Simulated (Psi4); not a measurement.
**AlGeNH4O (SMILES [NH2][GeH]1[O][AlH]1) at SVWN5/6-31G(d) (spherical functions)**

What is the energy change on altering one bond length of AlGeNH4O at SVWN5/6-31G* (spherical functions)? 

Program for the calculation: Psi4 1.11.

## Step 1: The molecule

AlGeNH4O has 8 atoms, charge 0, and is taken as a singlet. SMILES: `[NH2][GeH]1[O][AlH]1`. The coordinates come from a PBE0-D4/def2-TZVP relaxation. This is one conformer, not always the lowest.

Bond lengths: N1–Ge2 1.822 Å, Ge2–O3 1.896 Å, Ge2–Al4 2.331 Å, O3–Al4 1.699 Å, N1–H5 1.009 Å, N1–H6 1.008 Å, Ge2–H7 1.543 Å, Al4–H8 1.577 Å. Some angles: N1–Ge2–O3 114.7°, N1–Ge2–Al4 126.9°, O3–Ge2–Al4 46.0°, Ge2–O3–Al4 80.7°, Ge2–Al4–O3 53.4°, N1–Ge2–H7 103.9°, O3–Ge2–H7 108.8°, Al4–Ge2–H7 128.4°, Ge2–N1–H5 116.8°, Ge2–N1–H6 117.5°.

## Step 2: The energy at SVWN5/6-31G(d) (spherical functions)

input.dat reads:

```
memory 1600 mb

molecule system {
  0 1
  N     -1.89104893     2.51409164     0.97207512
  Ge     0.45183352     0.00018897     1.18466931
  O      2.22515251    -0.65384524    -1.85854564
  Al     0.81541682    -3.50903244    -1.45338836
  H     -1.25213253     4.30177255     1.15632342
  H     -3.17870831     2.40221985    -0.42726708
  H      2.33929197     0.96735080     3.18494441
  H      0.66461668    -6.13046052    -2.86406891
  units au
  symmetry c1
  no_reorient
  no_com
}

set {
  basis 6-31G*
  reference rks
  puream true
  e_convergence 1e-09
  d_convergence 1e-08
  scf_type pk
  dft_radial_points 99
  dft_spherical_points 590
}

energy('scf', dft_functional={"name": "SVWN5", "x_functionals": {"LDA_X": {}}, "c_functionals": {"LDA_C_VWN": {}}})
```

Started as:

```
$ psi4 input.dat output.dat -n 1
```

output.dat:

```text
[...]
  Running in c1 symmetry.
[...]
  Nuclear repulsion =  340.293350484483142
[...]
  Multiplicity = 1
[...]
  Nalpha       = 32
  Nbeta        = 32
[...]
    Number of basis functions: 86
[...]
   @RKS iter   1: -2444.41766502352220   -1.42003e+00   3.43942e-02 ADIIS/DIIS
[...]
   @RKS iter  14: -2446.33274493103499   -2.04636e-11   9.94658e-09 DIIS
[...]
    Orbital Energies [Eh]
    ---------------------
    Doubly Occupied:
       1A   -396.293652     2A    -55.115261     3A    -49.101233
       4A    -43.775183     5A    -43.774207     6A    -43.773947
       7A    -18.583436     8A    -13.845475     9A     -5.958192
      10A     -4.193367    11A     -4.190583    12A     -4.189752
      13A     -3.914967    14A     -2.548693    15A     -2.544299
      16A     -2.542108    17A     -1.100925    18A     -1.099342
      19A     -1.097027    20A     -1.094972    21A     -1.094305
      22A     -0.824718    23A     -0.758119    24A     -0.479312
      25A     -0.438308    26A     -0.367834    27A     -0.345237
      28A     -0.315261    29A     -0.295339    30A     -0.257749
      31A     -0.221634    32A     -0.189608
[...]
  @RKS Final Energy: -2446.33274493103499
   => Energetics <=
    Nuclear Repulsion Energy =            340.2933504844831418
    One-Electron Energy =               -4090.4710490227489572
    Two-Electron Energy =                1413.2979185473386678
    DFT Exchange-Correlation Energy =    -109.4529649401078473
    Empirical Dispersion Energy =           0.0000000000000000
    VV10 Nonlocal Energy =                  0.0000000000000000
    Total Energy =                      -2446.3327449310349948
[...]
 Multipole Moments:
 ------------------------------------------------------------------------------------
     Multipole            Electronic (a.u.)      Nuclear  (a.u.)        Total (a.u.)
 ------------------------------------------------------------------------------------
 L = 1.  Multiply by 2.5417464519 to convert [e a0] to [Debye]
 Dipole X            :        -28.6249836           28.1960367           -0.4289469
 Dipole Y            :         31.5598531          -31.7026124           -0.1427593
 Dipole Z            :        -12.0983105           12.0014618           -0.0968487
 Magnitude           :                                                    0.4623369
[...]
```

Wall time 14 s (1 thread of Intel Xeon Platinum 8259CL at 2.50GHz (Skylake/Cascade Lake), shared host); peak memory 0.56 GiB.

## Step 3: The distorted shape at the same level

algeh4no.inp reads:

```
memory 1600 mb

molecule system {
  0 1
  N     -1.169755     0.857386     0.465649
  Ge     0.070045    -0.472914     0.578149
  O      1.008445    -0.819014    -1.032251
  Al     0.262445    -2.329914    -0.817851
  H     -0.662600     2.276400     0.611900
  H     -1.851155     0.798186    -0.274851
  H      1.068845     0.038886     1.636649
  H      0.182645    -3.717114    -1.564351
  symmetry c1
}

set basis 6-31G*
set reference rks
set puream true
set e_convergence 1e-09
set d_convergence 1e-08
set scf_type pk
set dft_radial_points 99
set dft_spherical_points 590

E, wfn = energy("scf", dft_functional={"name": "SVWN5", "x_functionals": {"LDA_X": {}}, "c_functionals": {"LDA_C_VWN": {}}}, return_wfn=True)
print_variables()
```

Started as:

```
$ psi4 -i algeh4no.inp -o algeh4no.out -n 1
```

algeh4no.out:

```text
[...]
  Running in c1 symmetry.
[...]
  Nuclear repulsion =  337.797256993077610
[...]
  Multiplicity = 1
[...]
  Nalpha       = 32
  Nbeta        = 32
[...]
    Number of basis functions: 86
[...]
   @RKS iter   1: -2444.24963991608774   -1.41625e+00   3.45735e-02 ADIIS/DIIS
[...]
   @RKS iter  15: -2446.25741982385716   -9.09495e-12   9.18844e-09 DIIS
[...]
    Orbital Energies [Eh]
    ---------------------
    Doubly Occupied:
       1A   -396.294213     2A    -55.119387     3A    -49.101788
       4A    -43.775737     5A    -43.774694     6A    -43.774585
       7A    -18.586284     8A    -13.873025     9A     -5.958735
      10A     -4.193902    11A     -4.191080    12A     -4.190367
      13A     -3.919049    14A     -2.552728    15A     -2.548479
      16A     -2.546141    17A     -1.101487    18A     -1.099980
      19A     -1.097535    20A     -1.095427    21A     -1.094847
      22A     -0.826892    23A     -0.722410    24A     -0.475496
      25A     -0.382989    26A     -0.365296    27A     -0.334366
      28A     -0.313440    29A     -0.297313    30A     -0.259589
      31A     -0.214935    32A     -0.192486
[...]
  @RKS Final Energy: -2446.25741982385716
   => Energetics <=
    Nuclear Repulsion Energy =            337.7972569930776103
    One-Electron Energy =               -4085.5243695856797785
    Two-Electron Energy =                1410.7800017339704937
    DFT Exchange-Correlation Energy =    -109.3103089652254880
    Empirical Dispersion Energy =           0.0000000000000000
    VV10 Nonlocal Energy =                  0.0000000000000000
    Total Energy =                      -2446.2574198238571626
[...]
 Multipole Moments:
 ------------------------------------------------------------------------------------
     Multipole            Electronic (a.u.)      Nuclear  (a.u.)        Total (a.u.)
 ------------------------------------------------------------------------------------
 L = 1.  Multiply by 2.5417464519 to convert [e a0] to [Debye]
 Dipole X            :          1.1933546           -1.5539278           -0.3605732
 Dipole Y            :         -1.4565820            1.1905470           -0.2660350
 Dipole Z            :          3.6257524           -3.7452648           -0.1195124
 Magnitude           :                                                    0.4637574
[...]
```

Run time: 14 s. Hardware: 1 thread of Intel Xeon Platinum 8259CL at 2.50GHz (Skylake/Cascade Lake), shared host; peak memory 0.56 GiB.

## Step 4: What came out

At SVWN5/6-31G* (spherical functions):

```
                                                         quantity           value
                                        first shape: total energy  -2446.33274 Eh
                                       first shape: dipole moment          1.18 D
                                         first shape: HOMO energy        -5.16 eV
                                         first shape: LUMO energy        -2.09 eV
                                       first shape: HOMO–LUMO gap         3.07 eV
                                    distorted shape: total energy  -2446.25742 Eh
                                   distorted shape: dipole moment          1.18 D
                                     distorted shape: HOMO energy        -5.24 eV
                                     distorted shape: LUMO energy        -2.44 eV
                                   distorted shape: HOMO–LUMO gap         2.80 eV
energy change with the N1–H5 bond stretched from 1.009 to 1.514 Å        2.050 eV
```

In words: With the N1–H5 bond stretched from 1.009 to 1.514 Å the energy rises by 2.05 eV (198 kJ/mol). The first shape isn't relaxed at this level, so the change isn't measured from a minimum.
